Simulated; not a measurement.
**SiGeH₆ (singlet): trial inputs and their diagnosis at distance Ge1–H5 along a hydrogen transfer = 1.644 Å**

1 input is run for SiGeH₆ (singlet) as typed; the log has to tell whether the result can be used and what must change.

Method: the settings change from run to run; program: unnamed code, Gaussian basis.

### Step 1. The system

The geometry derives from fragments relaxed apart (PBE0/def2-TZVP) and kept rigid, so it is no stationary point. A hydrogen atom is moved between rigid fragments. No spin-orbit coupling is included. 

8 atoms, charge 0, spin multiplicity 1.

Atoms are counted from 1 here; the program's logs count them from 0.

Bond lengths: Ge1–H2 1.534 Å, Ge1–H3 1.534 Å, Ge1–H4 1.534 Å, Ge1–H5 1.644 Å, H5–Si6 1.713 Å, Si6–H7 1.526 Å, Si6–H8 1.526 Å. Angles: H2–Ge1–H3 109.5°, H2–Ge1–H4 109.5°, H2–Ge1–H5 109.5°, H3–Ge1–H4 109.5°, H3–Ge1–H5 109.5°, H4–Ge1–H5 109.5°, Ge1–H5–Si6 180.0°, H5–Si6–H7 113.7°, H5–Si6–H8 113.7°, H7–Si6–H8 91.2°.

### Step 2. Input 1

File in.yaml:

```yaml
crystal:
  periodic: [false, false, false]
  atoms:
    - {symbol: Ge, position_ang: [-0.958995, 0.016507, 0.000000]}
    - {symbol: H, position_ang: [-1.470445, 1.463106, 0.000001]}
    - {symbol: H, position_ang: [-1.470445, -0.706793, 1.252791]}
    - {symbol: H, position_ang: [-1.470445, -0.706793, -1.252792]}
    - {symbol: H, position_ang: [0.685005, 0.016507, 0.000000]}
    - {symbol: Si, position_ang: [2.398005, 0.016507, 0.000000]}
    - {symbol: H, position_ang: [3.010185, -0.857778, 1.090012]}
    - {symbol: H, position_ang: [3.010185, -0.857777, -1.090013]}
basis:
  gaussian: {orbitals: cc-pVDZ}
hamiltonian: {xc: pbe}
correlation: {method: sc_nevpt2, electrons: outside_noble_gas, active_space: {window: {electrons: 2, orbitals: 2}}}
scf: {omitted_lower_state_checks: [cluster_reference]}
```

On the command line:

```
dft run in.yaml --threads 1 --pin off --events-out ev --progress --plain --max-ram 2393MiB
```

Output:

```text
Error: invalid value for `correlation.active_space`: it starts from restricted Hartree–Fock orbitals; set hamiltonian.xc: hf without magnetization.spin_polarized
```

Wall time 0.03 s (1 thread of AMD EPYC 7R43, shared host).

Diagnosis: The run was refused. An active space is asked on a functional's orbitals. To mend it, start from Hartree-Fock.

### Step 3. Summary

| input | level | ended | cause | time |
| --- | --- | --- | --- | --- |
| 1 | NEVPT2(2,2)/cc-pVDZ | refused | an active space is asked on a functional's orbitals | 0.03 s |

1 refused.
